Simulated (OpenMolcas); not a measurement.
**Nb³⁺ with 5 ligands (fluoride): CASSCF and CASPT2 levels and susceptibility**

Which state of Nb³⁺ lies lowest among these ligands, how large is the field, and what χT follows?

The numbers are computed with OpenMolcas 26.06 (state-averaged CASSCF and CASPT2, spin-orbit coupling by RASSI with atomic mean-field integrals), except any that are marked as measured or tabulated.

**1. Starting point**

```
Species                           : Nb³⁺ (niobium, Z = 41, 38 electrons)
Basis                             : ANO-RCC-VDZP [6s5p3d1f], 126 functions with the ligands
Scalar Hamiltonian                : DKH2, point nucleus
Inactive shells                   : 1s 2s 2p 3s 3p 3d 4s 4p of the metal, and all ligand shells
Active space                      : 2 electrons in 5 orbitals (4d)
Some configurations of this space : 4d²
Orbitals                          : optimised for each spin and parity, averaged over all roots
```

The outer shells:

4d2
```
4d [↑ ][↑ ][  ][  ][  ]
```

Nb³⁺ is taken with 5 ligands (fluoride, bromide on the axis) in square pyramid coordination (C4v) at 1.97 Å, the axial distance 2.565 Å. A charge of +0.4 e stands 2.6 Å behind each ligand. Ligand basis ANO-RCC-VDZP. The distances are assumed, not relaxed.

```xyz
6

Nb    0.0000    0.0000    0.0000
F     1.9700    0.0000    0.0000
F     0.0000    1.9700    0.0000
F    -1.9700    0.0000    0.0000
F     0.0000   -1.9700    0.0000
Br    0.0000    0.0000    2.5649
```

The work runs as a chain of OpenMolcas steps in one folder; each step below is one input file. Labels, J, g values, rates, χT and fits are worked out afterwards by a script from the matrices that RASSI stores.

**2. GATEWAY and SEWARD: basis and integrals**

Contents of a.inp:

```
&GATEWAY
Coord
6

Nb 0.0 0.0 0.0
F 1.970000 0.000000 0.000000
F 0.000000 1.970000 0.000000
F -1.970000 0.000000 0.000000
F 0.000000 -1.970000 0.000000
Br 0.000000 0.000000 2.564940
Basis=Nb.ANO-RCC-VDZP,Br.ANO-RCC-VDZP,F.ANO-RCC-VDZP
Group=NoSym
NoMove
AngMom=0.0 0.0 0.0
AMFI
RICD
XField
5 Angstrom 0
4.570000 0.000000 0.000000 0.400000
0.000000 4.570000 0.000000 0.400000
-4.570000 0.000000 0.000000 0.400000
0.000000 -4.570000 0.000000 0.400000
0.000000 0.000000 5.164940 0.400000
&SEWARD
```

Started as:

```bash
> OMP_NUM_THREADS=1 MOLCAS_MEM=2457 MOLCAS_PROJECT=a pymolcas a.inp > a.log
```

Output:

```text
Basis set label: NB.ANO-RCC...6S5P3D1F.

      Electronic valence basis set:
      ------------------
      Associated Effective Charge  41.000000 au
      Associated Actual Charge     41.000000 au
      Nuclear Model: Point charge

      Shell  nPrim  nBasis  Cartesian Spherical Contaminant
         s      21       6        X
         p      18       5        X
         d      13       3                 X
         f       6       1                 X
                  Relativistic Douglas-Kroll-Hess integrals:
                    - DKH order of Hamiltonian: 2
                    - DKH order of Properties : 0
                  Atomic mean-field integrals
```

**3. CASSCF: triplets, 10 roots**

Contents of a.inp:

```
&RASSCF
FileOrb=start.orb
Symmetry=1
Spin=3
nActEl=2 0 0
Inactive=56
Ras2=5
CIRoot=10 10 1
SDav=10
CIMx=300
Iter=150 100
PrWF=0.3
OrbListing=Nothing
MaxOrb=0
LevShft=1.0
>>> COPY $Project.JobIph JOB001
```

start.orb holds start orbitals that the driver prepared beforehand, or those of the step before.

Output, cut to the lines that bear on the results:

```text
[...]
      Number of active orbitals                  5
[...]
      Spin quantum number                      1.0
[...]
      Active orbitals                            5
[...]
      Number of CSFs                            10
      Number of root(s) required                10
[...]
      Convergence after 21 iterations
[...]
      Natural orbitals and occupation numbers for root  1
      sym 1:   0.005022   0.994978   0.994978  -0.000000   0.005022
      Natural orbitals and occupation numbers for root  2
      sym 1:   0.113947   0.113947   0.886053   0.886053  -0.000000
      Natural orbitals and occupation numbers for root  3
      sym 1:   0.113947   0.113947   0.886053   0.886053  -0.000000
::    RASSCF root number  1 Total energy:  -6820.17001702
::    RASSCF root number  2 Total energy:  -6820.15609926
::    RASSCF root number  3 Total energy:  -6820.15609926
[...]
::    RASSCF root number  7 Total energy:  -6819.98800573
::    RASSCF root number  8 Total energy:  -6819.98191160
::    RASSCF root number  9 Total energy:  -6819.98191160
::    RASSCF root number 10 Total energy:  -6819.91654312
```

**4. CASSCF: singlets, 15 roots**

Contents of a.inp:

```
&RASSCF
FileOrb=start.orb
Symmetry=1
Spin=1
nActEl=2 0 0
Inactive=56
Ras2=5
CIRoot=15 15 1
SDav=15
CIMx=300
Iter=150 100
PrWF=0.3
OrbListing=Nothing
MaxOrb=0
LevShft=1.0
>>> COPY $Project.JobIph JOB002
```

Output, cut to the lines that bear on the results:

```text
[...]
      Number of active orbitals                  5
[...]
      Spin quantum number                      0.0
[...]
      Active orbitals                            5
[...]
      Number of CSFs                            15
      Number of root(s) required                15
[...]
      Convergence after 13 iterations
[...]
      Natural orbitals and occupation numbers for root  1
      sym 1:   0.782184   0.000000   0.782184   0.217816   0.217816
      Natural orbitals and occupation numbers for root  2
      sym 1:   0.993458   0.006542   0.993458   0.006542  -0.000000
      Natural orbitals and occupation numbers for root  3
      sym 1:  -0.000000   0.000550   0.999450   0.999450   0.000550
::    RASSCF root number  1 Total energy:  -6820.13449083
::    RASSCF root number  2 Total energy:  -6820.12782330
::    RASSCF root number  3 Total energy:  -6820.11588984
[...]
::    RASSCF root number 12 Total energy:  -6819.94279670
::    RASSCF root number 13 Total energy:  -6819.94279670
::    RASSCF root number 14 Total energy:  -6819.89549225
::    RASSCF root number 15 Total energy:  -6819.73317268
```

**5. State interaction with spin-orbit coupling**

Contents of a.inp:

```
&RASSI
NrOfJobIphs=2 10 15
1 2 3 4 5 6 7 8 9 10
1 2 3 4 5 6 7 8 9 10 11 12 13 14 15
IphNames
JOB001
JOB002
EJob
SpinOrbit
DIPRint=1.0
SOCoupling=1000.0
Subsets=2
Property=9
'ANGMOM' 1 'ANGMOM' 2 'ANGMOM' 3 'MLTPL  1' 1 'MLTPL  1' 2 'MLTPL  1' 3
'AMFI' 1 'AMFI' 2 'AMFI' 3
SOProperty=3
'ANGMOM' 1 'ANGMOM' 2 'ANGMOM' 3
```

Output:

```text
SPIN-FREE ENERGIES:
  (Shifted by EMIN (a.u.) =      -6820.1700170194)

 SF State       Relative EMIN(au)   Rel lowest level(eV)    D:o, cm**(-1)

     1             0.0000000000        0.0000000000              0.0000
     2             0.0139177609        0.3787215688           3054.5955
     3             0.0139177609        0.3787215688           3054.5955
    11             0.0355261853        0.9667167511           7797.0964
     4             0.0360346622        0.9805531105           7908.6942
    12             0.0421937173        1.1481495387           9260.4506
     5             0.0447445694        1.2175617603           9820.2979
     6             0.0447445694        1.2175617603           9820.2979
    13             0.0541271784        1.4728755587          11879.5425
    14             0.0541271784        1.4728755587          11879.5425
    15             0.0621659970        1.6916229570          13643.8593
    16             0.0708790018        1.9287158955          15556.1428
    17             0.0815992603        2.2204289905          17908.9676
    18             0.0815992603        2.2204289905          17908.9676
    19             0.0971874297        2.6446046888          21330.1753
    20             0.1595392655        4.3412845745          35014.8215
     7             0.1820112850        4.9527793778          39946.8597
     9             0.1881054156        5.1186091187          41284.3667
     8             0.1881054156        5.1186091187          41284.3667
    21             0.2114965634        5.7551146766          46418.1303
    22             0.2272203196        6.1829798798          49869.0959
    23             0.2272203196        6.1829798798          49869.0959
    10             0.2534738970        6.8973761156          55631.0901
    24             0.2745247671        7.4701994730          60251.2221
    25             0.4368443398       11.8871400609          95876.2505
     Dipole printing threshold changed to   1.00000000E+00

++ Dipole transition strengths (spin-free states):
   -----------------------------------------------
     for osc. strength at least  1.00000000E+00

  ( Max oscillator strength is only    9.3339798527022455E-004 )
--
Eigenvalues of complex Hamiltonian:
   -----------------------------------
  (Shifted by EMIN (a.u.) =      -6820.1700170194)

 SO State       Relative EMIN(au)   Rel lowest level(eV)    D:o, cm**(-1)

     1            -0.0008286547        0.0000000000              0.0000
     2            -0.0004226002        0.0110493049             89.1187
     3            -0.0004226002        0.0110493048             89.1187
     4             0.0129692461        0.3754600076           3028.2892
     5             0.0135327849        0.3907946792           3151.9717
     6             0.0140133382        0.4038712008           3257.4409
     7             0.0140133382        0.4038712008           3257.4409
     8             0.0140922317        0.4060180032           3274.7560
     9             0.0146778272        0.4219528677           3403.2794
    10             0.0339166510        0.9454679325           7625.7132
    11             0.0358952387        0.9993080488           8059.9630
    12             0.0358952387        0.9993080489           8059.9630
    13             0.0361836194        1.0071552870           8123.2552
    14             0.0421063588        1.1683212347           9423.1463
    15             0.0439675310        1.2189663110           9831.6263
    16             0.0447637852        1.2406334929          10006.3839
    17             0.0447637852        1.2406334929          10006.3839
    18             0.0450321849        1.2479370186          10065.2909
    19             0.0458565411        1.2703688948          10246.2161
    20             0.0460216345        1.2748613159          10282.4500
    21             0.0543105455        1.5004140733          12101.6556
    22             0.0543105455        1.5004140735          12101.6556
    23             0.0622783937        1.7172302694          13850.3962
    24             0.0708738459        1.9511244388          15736.8799
    25             0.0816252418        2.2436848246          18096.5385
    26             0.0816252418        2.2436848247          18096.5385
    27             0.0973184454        2.6707186489          21540.7986
    28             0.1595269007        4.3634969541          35193.9764
    29             0.1813212433        4.9565512296          39977.2817
    30             0.1816595482        4.9657569732          40051.5310
    31             0.1816595482        4.9657569733          40051.5311
    32             0.1870471006        5.1123597441          41233.9621
    33             0.1880413794        5.1394154484          41452.1811
    34             0.1885085262        5.1521271607          41554.7080
    35             0.1885085262        5.1521271607          41554.7080
    36             0.1890437744        5.1666920051          41672.1814
    37             0.1890651430        5.1672734753          41676.8713
    38             0.2117747608        5.7852336571          46661.0562
    39             0.2272863047        6.2073242676          50065.4466
    40             0.2272863047        6.2073242675          50065.4466
    41             0.2535808424        6.9228350911          55836.4306
Weights of the five most important spin-orbit-free states for each spin-orbit state.

 SO State  Total energy (au)           Spin-free states, spin, and weights
 -------------------------------------------------------------------------------------------------------
    1        -0.000829       1 1.0  0.9494    3 1.0  0.0245    2 1.0  0.0245   15 0.0  0.0012   19 0.0  0.0003
    2        -0.000423       1 1.0  0.9759    3 1.0  0.0208    2 1.0  0.0020   13 0.0  0.0004   18 0.0  0.0003
    3        -0.000423       1 1.0  0.9759    2 1.0  0.0208    3 1.0  0.0020   14 0.0  0.0004   17 0.0  0.0003
    4         0.012969       3 1.0  0.4995    2 1.0  0.4995    6 1.0  0.0005    5 1.0  0.0005    8 1.0  0.0000
    5         0.013533       2 1.0  0.4741    3 1.0  0.4741    1 1.0  0.0488   19 0.0  0.0014    6 1.0  0.0006
    6         0.014013       3 1.0  0.9685    1 1.0  0.0227    4 1.0  0.0075   14 0.0  0.0007   13 0.0  0.0004
    7         0.014013       2 1.0  0.9685    1 1.0  0.0227    4 1.0  0.0075   13 0.0  0.0007   14 0.0  0.0004
    8         0.014092       3 1.0  0.4853    2 1.0  0.4853    4 1.0  0.0164   12 0.0  0.0110    5 1.0  0.0010
    9         0.014678       2 1.0  0.4975    3 1.0  0.4975   11 0.0  0.0041    6 1.0  0.0004    5 1.0  0.0004
   10         0.033917      11 0.0  0.8459    6 1.0  0.0757    5 1.0  0.0757    3 1.0  0.0012    2 1.0  0.0012
   11         0.035895       4 1.0  0.9741    5 1.0  0.0087    2 1.0  0.0072   13 0.0  0.0031   14 0.0  0.0027
   12         0.035895       4 1.0  0.9741    6 1.0  0.0087    3 1.0  0.0072   14 0.0  0.0031   13 0.0  0.0027
```

Time for these steps: 39 s (1 thread of Arm Neoverse V2, shared host).

Spin-free states:

```
  state  degeneracy  E (cm-1)
triplet           1         0
triplet           2      3055
singlet           1      7797
triplet           1      7909
singlet           1      9260
triplet           2      9820
singlet           2     11880
singlet           1     13644
singlet           1     15556
singlet           2     17909
singlet           1     21330
singlet           1     35015
triplet           1     39947
triplet           2     41284
singlet           1     46418
singlet           2     49869
triplet           1     55631
singlet           1     60251
singlet           1     95876
```

With spin-orbit coupling:

| E (cm-1) | Degeneracy | 2S+1 | g |
| --- | --- | --- | --- |
| 0.0 | 1 | 3 |  |
| 89.1 | 2 | 3 | 0.00 0.00 3.93 |
| 3028 | 1 | 3 |  |
| 3152 | 1 | 3 |  |
| 3257 | 2 | 3 | 0.00 0.00 1.22 |
| 3275 | 1 | 3 |  |
| 3403 | 1 | 3 |  |
| 7626 | 1 | 1 |  |
| 8060 | 2 | 3 | 0.00 0.00 3.77 |
| 8123 | 1 | 3 |  |
| 9423 | 1 | 1 |  |
| 9832 | 1 | 3 |  |
| 10006 | 2 | 3 | 0.00 0.00 1.65 |
| 10065 | 1 | 3 |  |
| 10246 | 1 | 3 |  |
| 10282 | 1 | 3 |  |
| 12102 | 2 | 1 | 0.00 0.00 1.72 |
| 13850 | 1 | 1 |  |
| 15737 | 1 | 1 |  |
| 18097 | 2 | 1 | 0.00 0.00 1.41 |
| 21541 | 1 | 1 |  |
| 35194 | 1 | 1 |  |
| 39977 | 1 | 3 |  |
| 40052 | 2 | 3 | 0.00 0.00 3.96 |

Principal g values are given for doublets only; a zero marks a field direction without first-order Zeeman splitting.

Powder χT (cm³ K/mol): 0.02 at 2 K, 0.04 at 5 K, 0.09 at 10 K, 0.18 at 20 K, 0.42 at 50 K, 0.60 at 100 K, 0.67 at 150 K, 0.70 at 200 K, 0.73 at 250 K, 0.75 at 300 K.

The orbitals of the open shell are 62 to 91 % metal; the Mulliken charge of the metal is +1.92 e.

(Continued in part 2 of 2.)
